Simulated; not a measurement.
# 8 HCl in a periodic box: molecular dynamics, part 2 of 2

The plan is to see how the packed molecules move, order and perhaps react. The start is relaxed first. Runs: 20 steps of 0.75 fs under a Langevin thermostat at 300 K; 20 steps of 0.5 fs under a Langevin thermostat at 300 K. The molecules were packed at random to 1.187 g/cm³.

DFT r2SCAN, plane waves, PAW, scalar-relativistic, no spin polarisation. Earlier steps stand in the parts before.

## 7. Positions and forces

Extended XYZ, with forces in eV/Å:

```xyz
16
Lattice="7.417 0.000 0.000 0.000 7.417 0.000 0.000 0.000 7.417" Properties=species:S:1:pos:R:3:forces:R:3 pbc="T T T" time_fs=2.2 T=233 dE=0.0804
Cl    4.784    6.068    4.748   -0.017   -0.270    0.068
H     5.030    7.270    4.364    0.024    0.262   -0.085
Cl    6.864    1.058    0.582   -0.151   -0.118    0.002
H     7.880    1.838    0.574    0.149    0.159    0.053
Cl    5.589    2.054    3.836    0.362   -0.182   -1.129
H     5.998    1.835    2.576   -0.344    0.155    1.142
Cl    2.873    2.260    6.678    0.096    0.152    0.082
H     2.305    1.257    6.093   -0.085   -0.167   -0.099
Cl    5.471    4.605    0.933   -0.494    0.534    0.237
H     4.630    5.532    1.353    0.487   -0.527   -0.245
Cl    1.447    3.764    2.669   -0.269    0.175   -0.059
H     0.365    4.451    2.476    0.246   -0.177    0.043
Cl    1.413    6.569    5.806   -1.236    0.440    0.524
H     2.491    6.166    5.318    1.180   -0.417   -0.544
Cl    3.055    7.268    1.906    0.012   -0.319    0.342
H     3.100    8.166    0.994    0.039    0.300   -0.330
16
Lattice="7.417 0.000 0.000 0.000 7.417 0.000 0.000 0.000 7.417" Properties=species:S:1:pos:R:3:forces:R:3 pbc="T T T" time_fs=5.2 T=242 dE=0.0270
Cl    4.791    6.066    4.740    0.002   -0.116    0.027
H     5.074    7.279    4.396   -0.023    0.086   -0.065
Cl    6.867    1.063    0.584   -0.224   -0.172   -0.020
H     7.914    1.795    0.558    0.221    0.207    0.044
Cl    5.595    2.045    3.833    0.165    0.009   -0.526
H     5.978    1.923    2.582   -0.152   -0.021    0.580
Cl    2.866    2.269    6.672    0.218    0.351    0.211
H     2.324    1.275    6.070   -0.208   -0.382   -0.228
Cl    5.485    4.619    0.927   -0.059    0.032    0.008
H     4.634    5.516    1.307    0.051   -0.037   -0.003
Cl    1.444    3.761    2.684   -0.151    0.122   -0.040
H     0.399    4.492    2.483    0.141   -0.117    0.025
Cl    1.405    6.558    5.804   -0.103    0.030    0.019
H     2.503    6.143    5.270    0.076    0.013   -0.034
Cl    3.044    7.269    1.902    0.051    0.082   -0.080
H     3.114    8.168    0.966   -0.005   -0.089    0.080
16
Lattice="7.417 0.000 0.000 0.000 7.417 0.000 0.000 0.000 7.417" Properties=species:S:1:pos:R:3:forces:R:3 pbc="T T T" time_fs=7.5 T=186 dE=0.0871
Cl    4.797    6.065    4.734    0.049    0.145   -0.032
H     5.107    7.293    4.428   -0.107   -0.203   -0.021
Cl    6.869    1.064    0.587    0.338    0.206   -0.056
H     7.941    1.799    0.555   -0.333   -0.179    0.048
Cl    5.599    2.036    3.830   -0.310    0.151    1.127
H     5.947    1.980    2.625    0.316   -0.142   -1.040
Cl    2.864    2.278    6.668    0.101    0.127    0.075
H     2.340    1.277    6.043   -0.107   -0.179   -0.086
Cl    5.494    4.630    0.920    0.334   -0.393   -0.157
H     4.643    5.513    1.266   -0.343    0.376    0.172
Cl    1.440    3.760    2.695    0.198   -0.125    0.027
H     0.425    4.508    2.497   -0.199    0.136   -0.043
Cl    1.398    6.552    5.804    1.010   -0.370   -0.533
H     2.531    6.117    5.229   -0.991    0.449    0.521
Cl    3.036    7.269    1.899    0.069    0.152   -0.159
H     3.116    8.162    0.952   -0.024   -0.152    0.156
16
Lattice="7.417 0.000 0.000 0.000 7.417 0.000 0.000 0.000 7.417" Properties=species:S:1:pos:R:3:forces:R:3 pbc="T T T" time_fs=9.8 T=188 dE=0.1149
Cl    4.802    6.062    4.732    0.046    0.093   -0.006
H     5.147    7.286    4.462   -0.109   -0.166   -0.056
Cl    6.870    1.067    0.588    0.657    0.421   -0.067
H     7.954    1.810    0.560   -0.644   -0.395    0.043
Cl    5.600    2.028    3.830   -0.413    0.147    1.588
H     5.927    2.021    2.631    0.420   -0.116   -1.489
Cl    2.861    2.287    6.667   -0.111   -0.309   -0.210
H     2.355    1.266    6.015    0.091    0.252    0.206
Cl    5.502    4.641    0.915    0.080   -0.133   -0.051
H     4.629    5.530    1.232   -0.091    0.114    0.080
Cl    1.435    3.758    2.704    0.136   -0.074    0.013
H     0.431    4.529    2.522   -0.136    0.088   -0.032
Cl    1.393    6.545    5.803    0.884   -0.293   -0.484
H     2.512    6.120    5.214   -0.856    0.377    0.471
Cl    3.028    7.270    1.897    0.047   -0.195    0.194
H     3.125    8.142    0.957   -0.001    0.188   -0.200
16
Lattice="7.417 0.000 0.000 0.000 7.417 0.000 0.000 0.000 7.417" Properties=species:S:1:pos:R:3:forces:R:3 pbc="T T T" time_fs=12.8 T=172 dE=0.1247
Cl    4.809    6.053    4.731    0.183    0.502   -0.049
H     5.197    7.290    4.510   -0.230   -0.558   -0.028
Cl    6.873    1.074    0.589    0.284    0.177   -0.034
H     7.943    1.809    0.590   -0.271   -0.142    0.018
Cl    5.599    2.015    3.833    0.133    0.198   -0.448
H     5.930    2.071    2.567   -0.123   -0.169    0.552
Cl    2.855    2.296    6.666   -0.174   -0.502   -0.353
H     2.375    1.275    5.981    0.161    0.461    0.353
Cl    5.513    4.654    0.910   -0.539    0.480    0.149
H     4.594    5.555    1.206    0.525   -0.495   -0.100
Cl    1.427    3.754    2.714   -0.408    0.384   -0.087
H     0.432    4.578    2.537    0.403   -0.369    0.063
Cl    1.389    6.538    5.802   -0.815    0.352    0.419
H     2.437    6.142    5.226    0.821   -0.305   -0.439
Cl    3.018    7.269    1.897    0.025   -0.483    0.493
H     3.142    8.093    0.937    0.025    0.468   -0.509
16
Lattice="7.417 0.000 0.000 0.000 7.417 0.000 0.000 0.000 7.417" Properties=species:S:1:pos:R:3:forces:R:3 pbc="T T T" time_fs=15.0 T=159 dE=0.1569
Cl    4.814    6.046    4.730    0.156    0.407   -0.017
H     5.221    7.276    4.530   -0.206   -0.464   -0.061
Cl    6.876    1.079    0.588   -0.109   -0.084   -0.031
H     7.934    1.801    0.617    0.117    0.122    0.019
Cl    5.598    2.006    3.834    0.247    0.255   -0.898
H     5.929    2.088    2.549   -0.238   -0.219    1.002
Cl    2.849    2.302    6.665    0.007   -0.151   -0.116
H     2.387    1.304    5.972   -0.009    0.122    0.111
Cl    5.519    4.663    0.905   -0.390    0.331    0.093
H     4.600    5.554    1.189    0.376   -0.353   -0.037
Cl    1.419    3.753    2.719   -0.279    0.292   -0.068
H     0.448    4.596    2.545    0.276   -0.279    0.043
Cl    1.383    6.532    5.804   -1.421    0.556    0.786
H     2.407    6.160    5.214    1.423   -0.531   -0.806
Cl    3.010    7.268    1.898    0.067   -0.253    0.218
H     3.143    8.067    0.904   -0.019    0.248   -0.238
```

Reading of run 1. Over the second half H atoms stand 0.2 Å (root mean square) from where they began, and the farthest move is 0.3 Å.

## 8. Run 2

20 steps of 0.5 fs under a Langevin thermostat at 300 K, starting from the last frame of an earlier run, with new velocities.

input.yaml reads:

```yaml
crystal:
  lattice:
    - [7.41686, 0.0, 0.0]
    - [0.0, 7.41686, 0.0]
    - [0.0, 0.0, 7.41686]
  atoms:
    - { symbol: Cl, position: [0.64907979, 0.81518053, 0.63767311] }
    - { symbol: H, position: [0.70397197, 0.98093414, 0.61071588] }
    - { symbol: Cl, position: [0.92706372, 0.14543146, 0.07932142] }
    - { symbol: H, position: [1.06971319, 0.24287597, 0.08312161] }
    - { symbol: Cl, position: [0.75474263, 0.27047641, 0.5168911] }
    - { symbol: H, position: [0.79939028, 0.28157669, 0.343625] }
    - { symbol: Cl, position: [0.38417568, 0.31041667, 0.8986524] }
    - { symbol: H, position: [0.3218804, 0.17580266, 0.80520528] }
    - { symbol: Cl, position: [0.74412353, 0.62871929, 0.12208215] }
    - { symbol: H, position: [0.6202221, 0.74884546, 0.16030257] }
    - { symbol: Cl, position: [0.19137382, 0.50604239, 0.36662087] }
    - { symbol: H, position: [0.06034683, 0.61963314, 0.34310353] }
    - { symbol: Cl, position: [0.18643013, 0.88069335, 0.78246828] }
    - { symbol: H, position: [0.32447502, 0.83052235, 0.70292004] }
    - { symbol: Cl, position: [0.40588156, 0.97994204, 0.2559229] }
    - { symbol: H, position: [0.42369526, 1.08763388, 0.12183121] }
basis:
  ecutwfc: 500.0
kpoints:
  mp_grid: { grid: [1, 1, 1] }
hamiltonian:
  xc: r2scan
scf:
  occupations: { method: fermi_dirac, width: 0.05 }
  lower_state_search: "off"
md:
  timestep: 0.5
  n_steps: 20
  ensemble: nvt_langevin
  temperature: 300.0
  initial_velocities: maxwell_boltzmann
  seed: 297731
  friction: 1.0
```

Launch:

```bash
dft run input.yaml --threads 1 --pin off --max-ram 3072MiB --backend cpu --events-out ev --progress --plain --runs-dir out
```

The log of the run, cut to the lines that bear on the results:

```text
Warning: md: disabling space-group detection — thermal motion breaks the input geometry's symmetry, so no spatial operation reduces the k-mesh or symmetrises the density; time reversal is kept, so that k and −k are solved as one point where they differ and the mesh holds both, and exact [...]
Warning: RAYON_NUM_THREADS=1 ignored (pool sized by the plan → 1); use --threads N
[...]
Pseudopotentials: kind: paw
Pseudopotential: Cl, paw, valence charge 7, recommended cutoff 500 eV (meta_gga), Cl.paw
Pseudopotential: H, paw, valence charge 1, recommended cutoff 500 eV (meta_gga), H.paw
Functional definition: r2SCAN
[...]
Crystal: 16 atoms, lattice volume = 408.000 Å³
Basis set: ecut = 500 eV, 10395 PW (Γ), exchange–correlation on 240×240×240 points (64 copies of the dense FFT grid, shifted against one another)
Bands: 48, of which v1, the nominal top of the filled ones, is band 32 counted from 1 (31 counted from 0)
Symmetry: 1 space group operations
k-points: 1
[...]
SCF iter   1: F=-8804.313810 eV  HF=-8804.453436 eV  |F-HF|=1.40e-1  |Δ(HF+E_count)|=         —  Δρ=3.83e-3  dr2=3.34e-2  dr2_τ=1.98e-1  ethr=1.77e-3  ⟨swp⟩=8.0  Hψ=243  notcnv=0  defer=6
[...]
md step     0: t =     0.00 fs  T =   281.3 K  F+E_penalty+E_count = -8804.32384072 eV  E_kin = 0.581670 eV  (7 SCF iters)
[...]
md step     3: t =     1.50 fs  T =   228.8 K  F+E_penalty+E_count = -8804.27824622 eV  E_kin = 0.473100 eV  (6 SCF iters)
[...]
md step     4: t =     2.00 fs  T =   294.9 K  F+E_penalty+E_count = -8804.28315166 eV  E_kin = 0.609931 eV  (6 SCF iters)
```

## 9. More of the same log: dynamics from the last frame of the run before

The log, continued, cut to the lines that bear on the results:

```text
[...]
md step     5: t =     2.50 fs  T =   252.7 K  F+E_penalty+E_count = -8804.31804395 eV  E_kin = 0.522707 eV  (6 SCF iters)
[...]
md step     9: t =     4.50 fs  T =   305.5 K  F+E_penalty+E_count = -8804.36545759 eV  E_kin = 0.631796 eV  (6 SCF iters)
[...]
md step    13: t =     6.50 fs  T =   338.8 K  F+E_penalty+E_count = -8804.34503418 eV  E_kin = 0.700758 eV  (6 SCF iters)
[...]
md step    17: t =     8.50 fs  T =   398.9 K  F+E_penalty+E_count = -8804.32237200 eV  E_kin = 0.824972 eV  (6 SCF iters)
[...]
md step    19: t =     9.50 fs  T =   368.5 K  F+E_penalty+E_count = -8804.31795090 eV  E_kin = 0.762120 eV  (6 SCF iters)
[...]
md step    20: t =    10.00 fs  T =   248.0 K  F+E_penalty+E_count = -8804.32429264 eV  E_kin = 0.512901 eV  (6 SCF iters)
[...]
SCF iter   2: F=-8804.324293 eV  HF=-8804.324293 eV  |F-HF|=2.82e-9  |Δ(HF+E_count)|=   3.36e-9  Δρ=4.09e-7  dr2=1.41e-9  dr2_τ=2.75e-11  ethr=6.89e-12  ⟨swp⟩=3.0  Hψ=114  notcnv=0
[...]
SCF converged after 2 iterations
Free energy (F): -8804.324293 eV
[...]
E sigma→0 (E₀):  -8804.324293 eV
Fermi energy:    -0.383705 eV
[...]
--- Forces (eV/Å), atoms counted from 1 ---
  atom   1  Cl    -0.22737225    -0.74269939     0.16242400
  atom   2  H      0.14850094     0.68022681    -0.23607865
  atom   3  Cl    -0.44537577    -0.31994822    -0.06660195
  atom   4  H      0.42422624     0.34709635     0.04567778
  atom   5  Cl     0.12160039     0.18204204    -0.58560591
  atom   6  H     -0.11943993    -0.16291808     0.68876948
  atom   7  Cl    -0.13786200    -0.62902171    -0.53493275
  atom   8  H      0.13286283     0.60655743     0.56983529
[...]
--- MD trajectory: 20 steps, t = 0.0 → 10.0 fs ---
  final state: T = 248.0 K   F+E_penalty+E_count = -8804.32429264 eV   E_kin = 0.512901 eV
```

Wall time 11 min (1 thread of Arm Neoverse V1, shared host); peak memory 1.3 GiB.

## 10. What the atoms did

The trajectory, every 2 steps (energies from step 0); msd is the mean square displacement from the start, the centre of mass held:

```csv
time (fs),T (K),potential energy change (meV/atom),msd H (Å²),msd Cl (Å²)
0.0,281,0.0,0.000,0.000
1.0,315,1.4,0.001,0.000
2.0,295,2.5,0.002,0.000
3.0,348,-1.8,0.002,0.000
4.0,340,-3.0,0.002,0.000
5.0,284,-1.8,0.004,0.000
6.0,251,-1.6,0.004,0.000
7.0,249,-1.0,0.005,0.000
8.0,281,-0.7,0.006,0.000
9.0,299,0.3,0.006,0.000
10.0,248,0.0,0.007,0.000
```

time (fs), T (K) and a bar:
```
      0.0        281 #########
      0.5        318 ################
      1.0        315 ###############
      1.5        229 
      2.0        295 ############
      2.5        253 ####
      3.0        348 #####################
      3.5        309 ##############
      4.0        340 ####################
      4.5        305 ##############
      5.0        284 ##########
      5.5        234 #
      6.0        251 ####
      6.5        339 ###################
      7.0        249 ###
      7.5        309 ##############
      8.0        281 #########
      8.5        399 ##############################
      9.0        299 ############
      9.5        369 #########################
     10.0        248 ###
```

Pair distribution over the second half of the run:

```csv
r (Å),g Cl–Cl,g Cl–H,g H–H
0.68,0.00,0.00,0.00
0.84,0.00,0.00,0.00
1.00,0.00,0.00,0.00
1.16,0.00,2.62,0.00
1.32,0.00,12.55,0.00
1.48,0.00,0.00,0.00
1.64,0.00,0.00,0.00
1.80,0.00,0.00,0.00
1.96,0.00,0.00,0.00
2.12,0.00,0.00,0.00
2.28,0.00,0.92,0.00
2.44,0.00,2.36,0.26
2.60,0.00,0.02,1.55
2.76,0.00,0.61,1.27
2.92,0.00,0.57,2.20
3.08,0.00,0.33,1.98
3.24,0.00,0.00,0.84
3.40,0.30,1.06,1.07
3.56,2.48,1.27,0.96
```

First peaks of g(r) (not always the tallest), and, where a minimum follows, the mean number of second-named atoms round a first-named one up to the next minimum:

```csv
pair,peak (Å),height,minimum (Å),neighbours
Cl–H,1.32,12.5,1.48,1.0
H–H,3.00,2.5,-,-
```

## 11. Frames from the trajectory

Extended XYZ, with forces in eV/Å:

```xyz
16
Lattice="7.417 0.000 0.000 0.000 7.417 0.000 0.000 0.000 7.417" Properties=species:S:1:pos:R:3:forces:R:3 pbc="T T T" time_fs=1.5 T=229 dE=0.0456
Cl    4.815    6.042    4.733    0.260    0.653   -0.102
H     5.244    7.267    4.481   -0.316   -0.691    0.024
Cl    6.875    1.079    0.589    0.228    0.139   -0.018
H     7.958    1.787    0.633   -0.221   -0.093    0.003
Cl    5.600    2.012    3.833    0.282    0.240   -1.058
H     5.930    2.100    2.541   -0.273   -0.235    1.154
Cl    2.852    2.297    6.664    0.260    0.452    0.275
H     2.403    1.309    5.995   -0.264   -0.452   -0.297
Cl    5.521    4.665    0.910   -0.431    0.361    0.097
H     4.596    5.553    1.189    0.420   -0.389   -0.048
Cl    1.413    3.754    2.717    0.037    0.021   -0.010
H     0.434    4.568    2.554   -0.035   -0.005   -0.012
Cl    1.379    6.531    5.802   -0.601    0.250    0.321
H     2.415    6.124    5.198    0.601   -0.222   -0.330
Cl    3.009    7.272    1.897   -0.128   -1.405    1.645
H     3.132    8.046    0.949    0.179    1.378   -1.646
16
Lattice="7.417 0.000 0.000 0.000 7.417 0.000 0.000 0.000 7.417" Properties=species:S:1:pos:R:3:forces:R:3 pbc="T T T" time_fs=3.5 T=309 dE=-0.0505
Cl    4.818    6.038    4.726    0.208    0.544   -0.089
H     5.239    7.255    4.457   -0.269   -0.572    0.021
Cl    6.878    1.070    0.596    0.503    0.304   -0.032
H     7.971    1.785    0.634   -0.503   -0.272   -0.001
Cl    5.601    2.021    3.827    0.028    0.151   -0.096
H     5.876    2.090    2.562   -0.017   -0.141    0.205
Cl    2.853    2.292    6.666    0.075    0.003   -0.013
H     2.430    1.277    5.984   -0.090   -0.017    0.005
Cl    5.520    4.664    0.918   -0.173    0.108    0.011
H     4.602    5.544    1.182    0.160   -0.136    0.032
Cl    1.412    3.753    2.718    0.227   -0.134    0.022
H     0.448    4.574    2.557   -0.218    0.150   -0.044
Cl    1.381    6.533    5.804   -0.642    0.277    0.358
H     2.412    6.150    5.180    0.657   -0.252   -0.379
Cl    3.005    7.275    1.899    0.035   -0.446    0.469
H     3.121    8.077    0.917    0.019    0.433   -0.471
16
Lattice="7.417 0.000 0.000 0.000 7.417 0.000 0.000 0.000 7.417" Properties=species:S:1:pos:R:3:forces:R:3 pbc="T T T" time_fs=5.0 T=284 dE=-0.0292
Cl    4.823    6.038    4.728   -0.178   -0.584    0.158
H     5.232    7.213    4.463    0.118    0.533   -0.212
Cl    6.883    1.063    0.603    0.891    0.591   -0.013
H     7.975    1.814    0.656   -0.892   -0.564   -0.030
Cl    5.601    2.023    3.825   -0.125    0.120    0.662
H     5.840    2.096    2.580    0.134   -0.081   -0.556
Cl    2.853    2.288    6.665   -0.097   -0.423   -0.321
H     2.429    1.265    5.956    0.076    0.414    0.336
Cl    5.525    4.667    0.921    0.037   -0.094   -0.048
H     4.616    5.540    1.185   -0.049    0.066    0.088
Cl    1.409    3.753    2.721    0.087   -0.013   -0.004
H     0.435    4.572    2.571   -0.075    0.026   -0.022
Cl    1.379    6.532    5.806   -0.600    0.269    0.328
H     2.425    6.173    5.192    0.626   -0.247   -0.360
Cl    3.010    7.276    1.899    0.033   -0.424    0.440
H     3.131    8.092    0.928    0.013    0.411   -0.445
16
Lattice="7.417 0.000 0.000 0.000 7.417 0.000 0.000 0.000 7.417" Properties=species:S:1:pos:R:3:forces:R:3 pbc="T T T" time_fs=6.5 T=339 dE=-0.0212
Cl    4.824    6.042    4.729   -0.495   -1.524    0.357
H     5.220    7.192    4.474    0.430    1.457   -0.410
Cl    6.892    1.064    0.606    0.373    0.267   -0.025
H     7.938    1.837    0.670   -0.382   -0.246   -0.011
Cl    5.601    2.026    3.834   -0.105    0.127    0.584
H     5.832    2.097    2.586    0.111   -0.081   -0.486
Cl    2.851    2.288    6.667   -0.171   -0.667   -0.501
H     2.438    1.260    5.935    0.153    0.645    0.526
Cl    5.527    4.668    0.922   -0.043   -0.024   -0.025
H     4.600    5.525    1.192    0.027    0.005    0.063
Cl    1.408    3.749    2.719    0.412   -0.290    0.040
H     0.446    4.564    2.579   -0.396    0.304   -0.066
Cl    1.377    6.531    5.805    0.121    0.032   -0.088
H     2.451    6.160    5.188   -0.080    0.002    0.053
Cl    3.013    7.276    1.899    0.089   -0.036   -0.020
H     3.120    8.108    0.912   -0.045    0.027    0.009
16
Lattice="7.417 0.000 0.000 0.000 7.417 0.000 0.000 0.000 7.417" Properties=species:S:1:pos:R:3:forces:R:3 pbc="T T T" time_fs=8.5 T=399 dE=0.0015
Cl    4.822    6.037    4.733   -0.422   -1.332    0.283
H     5.206    7.203    4.500    0.345    1.263   -0.349
Cl    6.902    1.062    0.610   -0.067   -0.051   -0.045
H     7.922    1.836    0.701    0.048    0.074    0.017
Cl    5.597    2.027    3.839    0.036    0.169   -0.223
H     5.815    2.101    2.560   -0.029   -0.133    0.323
Cl    2.846    2.294    6.671   -0.047   -0.383   -0.316
H     2.446    1.292    5.924    0.043    0.364    0.341
Cl    5.530    4.663    0.927   -0.700    0.553    0.153
H     4.555    5.522    1.194    0.684   -0.555   -0.111
Cl    1.407    3.745    2.718   -0.527    0.541   -0.115
H     0.437    4.611    2.550    0.540   -0.527    0.086
Cl    1.376    6.525    5.809    0.865   -0.243   -0.522
H     2.474    6.135    5.169   -0.814    0.284    0.498
Cl    3.018    7.274    1.897    0.093   -0.043   -0.022
H     3.122    8.106    0.910   -0.048    0.019    0.003
16
Lattice="7.417 0.000 0.000 0.000 7.417 0.000 0.000 0.000 7.417" Properties=species:S:1:pos:R:3:forces:R:3 pbc="T T T" time_fs=10.0 T=248 dE=-0.0005
Cl    4.821    6.037    4.736   -0.227   -0.743    0.162
H     5.178    7.234    4.519    0.148    0.680   -0.236
Cl    6.904    1.060    0.611   -0.445   -0.320   -0.067
H     7.922    1.812    0.708    0.424    0.347    0.046
Cl    5.594    2.029    3.836    0.122    0.182   -0.586
H     5.857    2.083    2.549   -0.119   -0.163    0.689
Cl    2.845    2.297    6.672   -0.138   -0.629   -0.535
H     2.455    1.298    5.892    0.133    0.607    0.570
Cl    5.535    4.664    0.938    0.055   -0.116   -0.067
H     4.554    5.469    1.151   -0.057    0.103    0.099
Cl    1.408    3.747    2.721   -0.520    0.537   -0.116
H     0.445    4.620    2.554    0.535   -0.522    0.091
Cl    1.378    6.525    5.805    0.963   -0.272   -0.583
H     2.481    6.133    5.164   -0.902    0.318    0.556
Cl    3.016    7.270    1.898    0.090    0.073   -0.131
H     3.117    8.118    0.917   -0.061   -0.082    0.108
```

On run 2: Against a set 300 K the second half averages 296 K with a spread of 51 K (in equilibrium 16 atoms would scatter by about 61 K, over a far longer run). A friction of 1 per fs wipes out velocities within 1 fs: the temperature is held, but the motion is overdamped and says nothing of rates. Over the second half H atoms stand 0.1 Å (root mean square) from where they began, and the farthest move is 0.1 Å.

## 12. Outcome

What follows sums up all 2 parts.

```
                                    quantity                                       value
                     relaxation of the start                    12 moves, 1.283 eV lower
                               run 1: length                         20 steps of 0.75 fs
     run 1: temperature, first and last step                               281 and 159 K
             run 1: temperature, second half               mean 180 K, from 152 to 208 K
        run 1: potential energy, second half      +7 meV/atom from this run's first step
run 1: mean square displacement, second half                        H 0.030, Cl 0.002 Å²
                               run 2: length                          20 steps of 0.5 fs
     run 2: temperature, first and last step                               281 and 248 K
             run 2: temperature, second half               mean 296 K, from 234 to 399 K
        run 2: potential energy, second half      -1 meV/atom from this run's first step
run 2: mean square displacement, second half  H 0.005, Cl 0.000 Å², under heavy friction
```

**Reading.** Mean temperatures of the second halves: 180 K, 296 K. In the last run: over the second half H atoms stand 0.1 Å (root mean square) from where they began, and the farthest move is 0.1 Å. Averages from a run of 10 fs with 16 atoms are rough. The nuclei move classically, without zero-point motion, which matters most for hydrogen.
